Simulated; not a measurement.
# F₂ on a two-dimensional sheet of ZrS₂ of the 1T type: a line through a two-coordinate scan, part 2 of 3

How does the energy of F₂ on a two-dimensional sheet of ZrS₂ of the 1T type (12 atoms of substrate and one adsorbate in a 2 × 2 cell) vary with height of the F2 axis above the plane of S5, at distance F13-F14 = 1.420 Å?

DFT PBE+D3(BJ), scalar-relativistic, plane waves, PAW. Earlier steps stand in the parts before.

### Step 4. Point (1.420 Å, 1.12 Å)

The input, input.yaml:

```yaml
crystal:
  lattice:
    - [7.2984879073, 1.0e-10, 0.0]
    - [-3.6492439537, 6.3206759369, 0.0]
    - [0.0, 0.0, 20.917308118]
  atoms:
    - { symbol: Zr, position: [0.0, 0.0, 0.2609635058] }
    - { symbol: Zr, position: [0.0, 0.5, 0.2609635058] }
    - { symbol: Zr, position: [0.5, 0.0, 0.2609635058] }
    - { symbol: Zr, position: [0.5, 0.5, 0.2609635058] }
    - { symbol: S, position: [0.1666666667, 0.3333333333, 0.3306978163] }
    - { symbol: S, position: [0.1666666667, 0.8333333333, 0.3306978163] }
    - { symbol: S, position: [0.6666666667, 0.3333333333, 0.3306978163] }
    - { symbol: S, position: [0.6666666667, 0.8333333333, 0.3306978163] }
    - { symbol: S, position: [0.3333333333, 0.1666666667, 0.1912291953] }
    - { symbol: S, position: [0.3333333333, 0.6666666667, 0.1912291953] }
    - { symbol: S, position: [0.8333333333, 0.1666666667, 0.1912291953] }
    - { symbol: S, position: [0.8333333333, 0.6666666667, 0.1912291953] }
    - { symbol: F, position: [0.7771684542, 0.7228315458, 0.384241991] }
    - { symbol: F, position: [0.8894982125, 0.6105017875, 0.384241991] }
basis:
  ecutwfc: 420
kpoints:
  mp_grid: { grid: [6, 6, 1] }
hamiltonian:
  xc: pbe
  pseudopotentials: { kind: paw, paw: { folder: soft_1 } }
  dispersion: d3bj
scf:
  occupations: { method: gaussian, width: 0.05 }
output:
  forces: true
  eigenvalues: true
  write_density: true
  write_potential: true
  elf: true
  volumetric_format: npy
efield:
  axis: 3
  dipole_correction: true
  ramp_width: 0.04
```

Run with:

```
$ dft run input.yaml --threads 2 --pin off --max-ram 6144MiB --backend cpu --events-out ev --progress --plain --runs-dir out
```

The log of the run:

```text
Warning: RAYON_NUM_THREADS=2 ignored (pool sized by the plan → 2); use --threads N
Engine: dft, x86_64-unknown-linux-gnu
Pseudopotentials: kind: paw
Pseudopotential: Zr, paw, valence charge 12, recommended cutoff 420 eV (normal), <dir>
Pseudopotential: S, paw, valence charge 6, recommended cutoff 420 eV (normal), <dir>
Pseudopotential: F, paw, valence charge 7, recommended cutoff 420 eV (normal), <dir>
Functional definition: PBE
  parameter kappa = 0.804
  parameter beta = 0.06672455060314922
  exchange = pbe_x(kappa = kappa, mu = beta*pi^2/3)
  correlation = pbe_c(beta = beta)
Crystal: 14 atoms, lattice volume = 964.944 Å³
Basis set: ecut = 420 eV, 18873 PW (Γ), exchange–correlation on 100×100×288 points (8 copies of the dense FFT grid, shifted against one another)
Bands: 69, of which v1, the nominal top of the filled ones, is band 55 counted from 1 (54 counted from 0)
Symmetry: 2 space group operations
Space group: Cm (ITA 8), of the structure as read, at distance tolerance 9.9e-5 Å
k-points: 13 of 36 (time reversal used)
Non-local potential: Zr, projectors of the file, l = 0: 3, l = 1: 2, l = 2: 2, l = 3: 1
Non-local potential: S, projectors of the file, l = 0: 2, l = 1: 2, l = 2: 1
Non-local potential: F, projectors of the file, l = 0: 2, l = 1: 2, l = 2: 1
PAW form: soft (Blöchl's): semilocal exchange-correlation on the pseudo side does not see the compensation charge
PAW one-centre angular grid: Zr, 590 points (default); XC on 64 Gauss nodes
PAW one-centre angular grid: S, 110 points (default); XC on 64 Gauss nodes
PAW one-centre angular grid: F, 110 points (default); XC on 64 Gauss nodes
Initial density: superposition of atomic densities (neutral atoms: chi_scale 0, normalization atom)
Initial wavefunctions: pseudopotential atomic-orbital guess
Functional: x = pbe(κ = 0.804, μ = 0.2195149727645171), c = pbe(β = 0.06672455060314922)
SCF iter   1: F=—  HF=-25585.188453 eV  |F-HF|=—  |Δ(HF+E_count)|=         —  Δρ=3.57e-2  dr2=1.26e1  ethr=3.10e-3  p=0.000 e·Å  D=2.08e-8 V/Å  ΔV_dip=-0.00 eV  dr2_dipole=1.73e-2  V_vac-E_F(+/−)=6.94/6.94 eV  ⟨swp⟩=8.5  Hψ=4259  notcnv=0  defer=1
efield: sawtooth ramp at fractional position 0.7677 (placed from the atoms, in the widest stretch of the axis that holds none; the zero of the levels goes with the place), width 0.0400; the density the first Hamiltonian is built on has a dipole p = 0.000 e·Å; the dipole correction subtracts the counter field D = 2.08e-8 V/Å, which shifts the + side's vacuum level by -0.00 eV against the − side's; the planar-averaged density in the ramp window peaks in size at 5.0e-8 e/Å³
preconditioner: auto → Resta (q_TF=auto, 1.900 Å⁻¹)  ε∞=2.6  [insulator: Δε(μ)=1.474 eV  Ē_g=8.173 eV  σ=0.050 eV  W_gap=1.00  n_scr=108 (ndim 8)  ℏωp=10.3 eV  f_vac=0.669  D(μ)=0.00/eV (n_scr^D=0)  ε∞_Penn≈2.6  vacuum switching on, ρ_ref=4.8e-3 e/Å³]
SCF iter   2: F=—  HF=-25581.770769 eV  |F-HF|=—  |Δ(HF+E_count)|=    3.42e0  Δρ=1.55e-2  dr2=2.21e0  ethr=3.10e-3  p=0.082 e·Å  D=1.55e-2 V/Å  ΔV_dip=-0.32 eV  dr2_dipole=2.07e-3  V_vac-E_F(+/−)=6.23/6.56 eV  ⟨swp⟩=3.1  Hψ=1894  notcnv=0  defer=99
SCF iter   3: F=—  HF=-25581.597919 eV  |F-HF|=—  |Δ(HF+E_count)|=   1.73e-1  Δρ=1.12e-2  dr2=1.27e0  ethr=2.01e-3  p=0.050 e·Å  D=9.39e-3 V/Å  ΔV_dip=-0.20 eV  dr2_dipole=1.55e-2  V_vac-E_F(+/−)=5.87/6.07 eV  ⟨swp⟩=3.2  Hψ=1515  notcnv=0  defer=99
SCF iter   4: F=—  HF=-25581.527011 eV  |F-HF|=—  |Δ(HF+E_count)|=   7.09e-2  Δρ=8.54e-3  dr2=7.93e-1  ethr=1.15e-3  p=-0.024 e·Å  D=-4.51e-3 V/Å  ΔV_dip=0.09 eV  dr2_dipole=6.10e-2  V_vac-E_F(+/−)=5.89/5.80 eV  ⟨swp⟩=3.6  Hψ=1625  notcnv=0  defer=99
SCF iter   5: F=—  HF=-25581.446942 eV  |F-HF|=—  |Δ(HF+E_count)|=   8.01e-2  Δρ=2.39e-3  dr2=3.80e-2  ethr=7.20e-4  p=0.041 e·Å  D=7.61e-3 V/Å  ΔV_dip=-0.16 eV  dr2_dipole=1.55e-3  V_vac-E_F(+/−)=5.73/5.89 eV  ⟨swp⟩=2.8  Hψ=1133  notcnv=0  defer=99
SCF iter   6: F=—  HF=-25581.451752 eV  |F-HF|=—  |Δ(HF+E_count)|=   4.81e-3  Δρ=1.15e-3  dr2=2.25e-2  ethr=3.45e-5  p=0.005 e·Å  D=9.72e-4 V/Å  ΔV_dip=-0.02 eV  dr2_dipole=1.92e-3  V_vac-E_F(+/−)=5.76/5.78 eV  ⟨swp⟩=2.4  Hψ=1487  notcnv=0  defer=99
SCF iter   7: F=—  HF=-25581.449586 eV  |F-HF|=—  |Δ(HF+E_count)|=   2.17e-3  Δρ=2.83e-4  dr2=6.41e-4  ethr=2.05e-5  p=0.017 e·Å  D=3.12e-3 V/Å  ΔV_dip=-0.07 eV  dr2_dipole=6.18e-9  V_vac-E_F(+/−)=5.70/5.77 eV  ⟨swp⟩=2.0  Hψ=1144  notcnv=0  defer=99
SCF iter   8: F=—  HF=-25581.449759 eV  |F-HF|=—  |Δ(HF+E_count)|=   1.73e-4  Δρ=1.14e-4  dr2=2.09e-4  ethr=5.83e-7  p=0.015 e·Å  D=2.82e-3 V/Å  ΔV_dip=-0.06 eV  dr2_dipole=3.27e-6  V_vac-E_F(+/−)=5.69/5.75 eV  ⟨swp⟩=2.0  Hψ=1280  notcnv=0  defer=99
SCF iter   9: F=—  HF=-25581.449760 eV  |F-HF|=—  |Δ(HF+E_count)|=   1.18e-6  Δρ=3.93e-5  dr2=2.22e-5  ethr=1.90e-7  p=0.015 e·Å  D=2.77e-3 V/Å  ΔV_dip=-0.06 eV  dr2_dipole=6.64e-7  V_vac-E_F(+/−)=5.68/5.74 eV  ⟨swp⟩=2.0  Hψ=1175  notcnv=0  defer=99
SCF iter  10: F=—  HF=-25581.449647 eV  |F-HF|=—  |Δ(HF+E_count)|=   1.13e-4  Δρ=1.68e-5  dr2=2.36e-6  ethr=2.02e-8  p=0.015 e·Å  D=2.79e-3 V/Å  ΔV_dip=-0.06 eV  dr2_dipole=2.71e-8  V_vac-E_F(+/−)=5.68/5.74 eV  ⟨swp⟩=2.0  Hψ=1273  notcnv=0  defer=99
SCF iter  11: F=—  HF=-25581.449647 eV  |F-HF|=—  |Δ(HF+E_count)|=   7.63e-8  Δρ=8.97e-6  dr2=5.75e-7  ethr=2.15e-9  p=0.015 e·Å  D=2.80e-3 V/Å  ΔV_dip=-0.06 eV  dr2_dipole=5.50e-11  V_vac-E_F(+/−)=5.68/5.74 eV  ⟨swp⟩=2.0  Hψ=1461  notcnv=0  defer=99
SCF iter  12: F=—  HF=-25581.449647 eV  |F-HF|=—  |Δ(HF+E_count)|=   2.54e-8  Δρ=4.14e-6  dr2=1.11e-7  ethr=5.23e-10  p=0.015 e·Å  D=2.80e-3 V/Å  ΔV_dip=-0.06 eV  dr2_dipole=3.82e-10  V_vac-E_F(+/−)=5.68/5.74 eV  ⟨swp⟩=2.1  Hψ=1462  notcnv=0  defer=99
SCF iter  13: F=-25581.449647 eV  HF=-25581.449647 eV  |F-HF|=4.08e-8  |Δ(HF+E_count)|=  3.75e-10  Δρ=2.28e-6  dr2=4.92e-8  ethr=9.09e-11  p=0.015 e·Å  D=2.80e-3 V/Å  ΔV_dip=-0.06 eV  dr2_dipole=2.11e-9  V_vac-E_F(+/−)=5.68/5.74 eV  ⟨swp⟩=22.2  Hψ=8377  notcnv=0
SCF 1 converged in 13 iterations: F = -25581.449647 eV  dr2 = 4.92e-8
WARN: The output density's exchange-correlation potential varies sharply where the density is thin. Do not read a vacuum level from v_tot or v_xc, or from such a field of the output density. On a cell that repeats whose density bears no net charge and no dipole along the vacuum's axis use v_es (v_loc + v_h of the components); under efield.dipole_correction with no amplitude use v_es + v_field, which holds any external_charges[].barrier, or the levels of the report's work_function block, which leave it out; under a non-zero efield.amplitude the vacuum is tilted and has no level; on a cell that repeats and bears such a dipole with no correction it is tilted too, and efield.dipole_correction with no amplitude gives each side of its ramp a level where efield: is served; in a cell that repeats whose density bears a net charge (total_charge, or a fill off its count) it is curved and has none; of a slab under crystal.periodic whose density bears no net charge use v_es, which has a level on each side, short of where the two are joined; of another it falls or rises all the way out and has none; of a slab beside external_charges read slab_vacuum_level instead, which it has where they leave it neutral. The grid or the basis barely resolves most such structure, and the values can differ between equally converged runs; as a rule a tighter scf.convergence.dr2_threshold does not remove it. Where the density itself ripples (under the LDA too) a higher basis.ecutwfc lessens it. The files hold the spikes' plane waves up to the density's cutoff. Files: v_tot_of_output_density and the like, and their columns of v_z.tsv (output.write_potential); v_xc_of_output_density and the like, and their columns of v_comp_z.tsv (output.write_potential_components). Measured: with its Gaussian average of σ = 0.25 Å subtracted twice, the exchange-correlation potential is over 0.1 eV at 21 of the grid points where the equally averaged density (valence and model cores) is under 1e-3 e/Å³, and 0.216 eV at the most among them, at an averaged density of 1.7e-7 e/Å³. See output.write_potential in the manual, Limitations
SCF converged after 13 iterations
Free energy (F): -25581.449647 eV
Harris-Foulkes:  -25581.449647 eV  (|F-HF|=4.08e-8)
Internal energy: -25581.449647 eV  (E = F + TS)
E sigma→0 (E₀):  -25581.449647 eV
Fermi energy:    -1.748447 eV
Dipole field:    D = 0.002826 V/Å  (p = 0.015071 e·Å, saw-weighted, corrected)
Work function:   Φ+ = 5.6821 eV   Φ− = 5.7412 eV
Levels:          The Fermi level and band energies are counted from a zero that moves with the ramp; work functions are not
--- Per-component energies (eV) ---
  E_band       = -1749.765807
  E_kinetic    = 2512.743566
  E_local      = -54972.409798  (includes V_loc(G=0)·N_el)
  E_nonlocal   = 742.754585
  E_hartree    = 26079.423500
  E_xc         = -1488.508268
  E_vxc        = -1595.819084  (∫ρ·V_xc dr)
  E_paw        = -17130.348979  (= ΣΔE_a)
  E_vpaw       = -595.942731  (= ΣTr[D̂ρ^β])
  E_aug_tail   = 0.001318  (compensation charges beyond the density's cutoff)
  E_efield     = 0.000021  (sawtooth field / dipole correction)
  E_vefield    = 0.072106  (∫n·V_field dr)
  E_ewald      = 18678.035975
  E_disp       = -3.141568  (pairwise vdW)
  E_smearing   = -0.000000  (= −TS)
  E_closure    = -0.000000  (closes the sum)
  Σ components = -25581.449647   (vs F -25581.449647, Δ=0.00e0)
--- Forces (eV/Å), atoms counted from 1 ---
  atom   1  Zr     0.78779369     0.17882407    -0.23410660
  atom   2  Zr     0.06949968    -0.04012566    -0.24034927
  atom   3  Zr    -0.59693163     0.34463864    -0.32443577
  atom   4  Zr     0.23903065    -0.77166139    -0.23410660
  atom   5  S      0.00810840    -0.00468139     0.09251997
  atom   6  S      1.42281600     1.78988622    -1.63426008
  atom   7  S     -0.83867894    -2.12713791    -1.63426008
  atom   8  S     -2.81075565     1.62279053    -1.66720690
  atom   9  S     -0.01912132     0.01103970    -0.06971523
  atom  10  S      0.00724008    -0.00171295     0.03629363
  atom  11  S      0.00510350    -0.00541362     0.03629363
  atom  12  S     -0.05104967     0.02947354     0.06552313
  atom  13  F     -6.16637797     3.56015998     1.94667919
  atom  14  F      7.94336588    -4.58610443     3.86106026
  max |Σ_I F_I| component: 7.07e-5 eV/Å
--- Band table (eV; the first three rows and the last of 13) ---
  k-point 0: bands = ["-51.2730", "-51.1996", "-51.1894", "-51.1225", "-29.8811", "-29.4294", "-29.4081", "-29.3904", "-29.3176", "-29.2486", "-29.2282", "-29.2040", "-29.1998", "-29.1704", "-29.1668", "-29.1047", "-29.1003", "-24.4358", "-15.4247", "-14.5280", "-14.2302", "-14.0390", "-13.8204", "-13.6185", "-13.5811", "-13.5027", "-11.5082", "-9.6408", "-9.5057", "-7.1196", "-6.9681", "-6.5405", "-6.3144", "-6.2110", "-5.9935", "-5.1937", "-5.1147", "-5.0215", "-4.9613", "-4.9562", "-4.9005", "-4.8200", "-4.7334", "-4.6623", "-4.3587", "-4.2642", "-3.7123", "-3.4904", "-3.4513", "-3.4279", "-3.0547", "-3.0372", "-2.9758", "-2.2803", "-2.1292", "-1.3677", "-1.3287", "-1.1349", "-0.7105", "-0.6958", "-0.6216", "0.3317", "1.0342", "1.0583", "1.0657", "1.3533", "1.3573", "1.3830", "2.8355"]
  k-point 1: bands = ["-51.2728", "-51.1989", "-51.1901", "-51.1226", "-29.8807", "-29.4192", "-29.3949", "-29.3775", "-29.3167", "-29.2479", "-29.2305", "-29.2128", "-29.2021", "-29.1787", "-29.1680", "-29.1189", "-29.1041", "-24.4358", "-15.3894", "-14.5089", "-14.2091", "-14.0092", "-13.8210", "-13.6814", "-13.6106", "-13.5424", "-11.5080", "-9.6299", "-9.5064", "-7.0717", "-6.8893", "-6.4583", "-6.2393", "-6.1591", "-5.8694", "-5.3769", "-5.2614", "-5.1644", "-5.0039", "-4.9045", "-4.8295", "-4.7646", "-4.6962", "-4.6084", "-4.3769", "-4.2443", "-3.7024", "-3.6658", "-3.5587", "-3.3606", "-3.3017", "-3.1187", "-2.8602", "-2.5362", "-2.3593", "-1.2686", "-1.0908", "-0.9964", "-0.6887", "-0.5303", "-0.4309", "0.3959", "0.9571", "0.9755", "1.0149", "1.2631", "1.2780", "1.3082", "2.5058"]
  k-point 2: bands = ["-51.2725", "-51.1971", "-51.1920", "-51.1228", "-29.8798", "-29.3980", "-29.3592", "-29.3428", "-29.3145", "-29.2500", "-29.2430", "-29.2316", "-29.2170", "-29.1870", "-29.1715", "-29.1521", "-29.1102", "-24.4359", "-15.3141", "-14.4532", "-14.1698", "-13.9377", "-13.8470", "-13.7804", "-13.6823", "-13.6404", "-11.5081", "-9.6072", "-9.5105", "-6.9732", "-6.7844", "-6.2042", "-6.0368", "-5.9270", "-5.7072", "-5.5543", "-5.4313", "-5.3048", "-5.0442", "-4.8954", "-4.8367", "-4.7480", "-4.6749", "-4.5642", "-4.4596", "-4.3407", "-4.0783", "-3.9782", "-3.6895", "-3.4829", "-3.3048", "-3.1294", "-3.0515", "-2.7280", "-2.4184", "-1.1537", "-0.8555", "-0.5921", "-0.5323", "-0.3369", "0.0352", "0.5794", "0.6544", "0.7074", "0.8223", "1.1174", "1.1761", "1.2146", "2.1340"]
  k-point 12: bands = ["-51.2722", "-51.1997", "-51.1894", "-51.1231", "-29.8796", "-29.3636", "-29.3565", "-29.3292", "-29.3103", "-29.2706", "-29.2340", "-29.2336", "-29.2231", "-29.2075", "-29.1655", "-29.1580", "-29.1273", "-24.4361", "-15.2496", "-14.3291", "-14.1495", "-14.1034", "-13.7891", "-13.7795", "-13.7631", "-13.7203", "-11.4920", "-9.5509", "-9.4809", "-6.9919", "-6.9197", "-5.9491", "-5.8051", "-5.7797", "-5.7155", "-5.6409", "-5.4156", "-5.3246", "-4.8812", "-4.8748", "-4.8257", "-4.8020", "-4.6605", "-4.6344", "-4.4861", "-4.4662", "-4.4489", "-3.9960", "-3.7609", "-3.4548", "-3.3150", "-3.3018", "-3.0083", "-2.7656", "-2.6151", "-1.1462", "-0.9398", "-0.6890", "-0.0671", "0.0286", "0.3243", "0.4442", "0.4975", "0.5264", "0.8185", "1.0348", "1.1512", "1.2195", "2.1928"]
```

It took 29 s on 2 threads of Intel Xeon Platinum 8559C (Emerald Rapids), shared host; peak memory 1.6 GiB.

This gives gap on the mesh 0.76 eV; ionisation potential 6.06 eV (top face), 6.12 eV (bottom face); electron affinity 5.30 eV (top face), 5.36 eV (bottom face); dipole along +c 0.015 e·Å per cell.

Plane-averaged electrostatic potential energy of an electron across the slab, counted from the valence-band top:

z (Å), V (eV) and a bar:
```
     0.00       6.12 ##############################
     0.29       6.12 ##############################
     0.58       6.12 ##############################
     0.87       6.12 ##############################
     1.16       6.12 ##############################
     1.45       6.11 ##############################
     1.74       6.09 ##############################
     2.03       6.05 ##############################
     2.32       5.93 ##############################
     2.61       5.63 #############################
     2.91       4.88 ############################
     3.20       2.94 #########################
     3.49      -1.16 ##################
     3.78      -4.32 #############
     4.07      -5.69 ###########
     4.36      -6.19 ##########
     4.65      -6.29 ##########
     4.94      -8.84 ######
     5.23     -11.91 #
     5.52     -12.75 
     5.81     -10.85 ###
     6.10      -7.54 ########
     6.39      -6.23 ##########
     6.68      -6.33 ##########
     6.97      -5.56 ###########
     7.26      -3.82 ##############
     7.55      -0.94 ###################
     7.84       1.06 ######################
     8.13       2.15 ########################
     8.43       3.74 ##########################
     8.72       5.42 #############################
     9.01       5.86 ##############################
     9.30       6.00 ##############################
     9.59       6.04 ##############################
     9.88       6.05 ##############################
    10.17       6.06 ##############################
    10.46       6.06 ##############################
    10.75       6.06 ##############################
    11.04       6.06 ##############################
    11.33       6.06 ##############################
    11.62       6.06 ##############################
    11.91       6.06 ##############################
    12.20       6.06 ##############################
    12.49       6.06 ##############################
    12.78       6.06 ##############################
    13.07       6.06 ##############################
    13.36       6.06 ##############################
    13.65       6.06 ##############################
    13.94       6.06 ##############################
```

Axes a, b and c in the maps are those of this run's conventional cell (a, b, c = 12.641, 7.298, 20.917 Å).

Density in a lattice plane of the grid's cell (edges 12.64 and 20.92 Å, at 0.250 of the third edge), which holds Zr and S and F.

Ten even steps from '0' (0.00 e/Å³) to '9' (8.13 e/Å³):
```
00000000000000
00000000000000
00000000000000
00000000000000
00000000000000
00000000000000
00000000000000
00000000000000
00000000000000
00000000000000
00000000000000
00000004290000
00000011010001
00001010000101
00044000004400
00100000010000
00000000000000
00000000000000
00000000000000
00000000000000
```
Columns run along the first of these edges and rows up along the second, over one cell in 14 and 20 even steps from the bottom left corner. Atoms in the plane (fractional): Zr at (0.75, 0.26), Zr at (0.25, 0.26), S at (0.92, 0.33), S at (0.42, 0.33), S at (0.08, 0.19), S at (0.58, 0.19), F at (0.53, 0.38), F at (0.64, 0.38).

ELF in the same plane.

Values, 12 rows by 8 columns:
```
0.00 0.00 0.00 0.00 0.00 0.00 0.00 0.00
0.00 0.00 0.00 0.00 0.00 0.00 0.00 0.00
0.00 0.00 0.00 0.00 0.00 0.00 0.00 0.00
0.00 0.00 0.00 0.00 0.00 0.00 0.00 0.00
0.00 0.00 0.00 0.00 0.00 0.00 0.00 0.00
0.00 0.00 0.00 0.00 0.00 0.00 0.00 0.00
0.16 0.00 0.00 0.22 0.82 0.78 0.04 0.43
0.80 0.06 0.04 0.68 0.31 0.18 0.03 0.66
0.28 0.50 0.33 0.10 0.28 0.52 0.33 0.14
0.76 0.87 0.04 0.03 0.77 0.87 0.04 0.03
0.04 0.16 0.00 0.00 0.04 0.15 0.00 0.00
0.00 0.00 0.00 0.00 0.00 0.00 0.00 0.00
```
Columns run along the first of these edges and rows up along the second, over one cell in 8 and 12 even steps from the bottom left corner. Atoms in the plane (fractional): Zr at (0.75, 0.26), Zr at (0.25, 0.26), S at (0.92, 0.33), S at (0.42, 0.33), S at (0.08, 0.19), S at (0.58, 0.19), F at (0.53, 0.38), F at (0.64, 0.38).

Both are smooth fields of the valence electrons: close to the nuclei they are not physical.

The highest ELF values outside the cores: 0.92 beside S, off the lines to its neighbours, 0.8 Å from S; 0.90 on the S–Zr line, 0.9 Å from S; 0.88 in the shell around S, 0.8 Å from S.

[end of part 2 of 3]
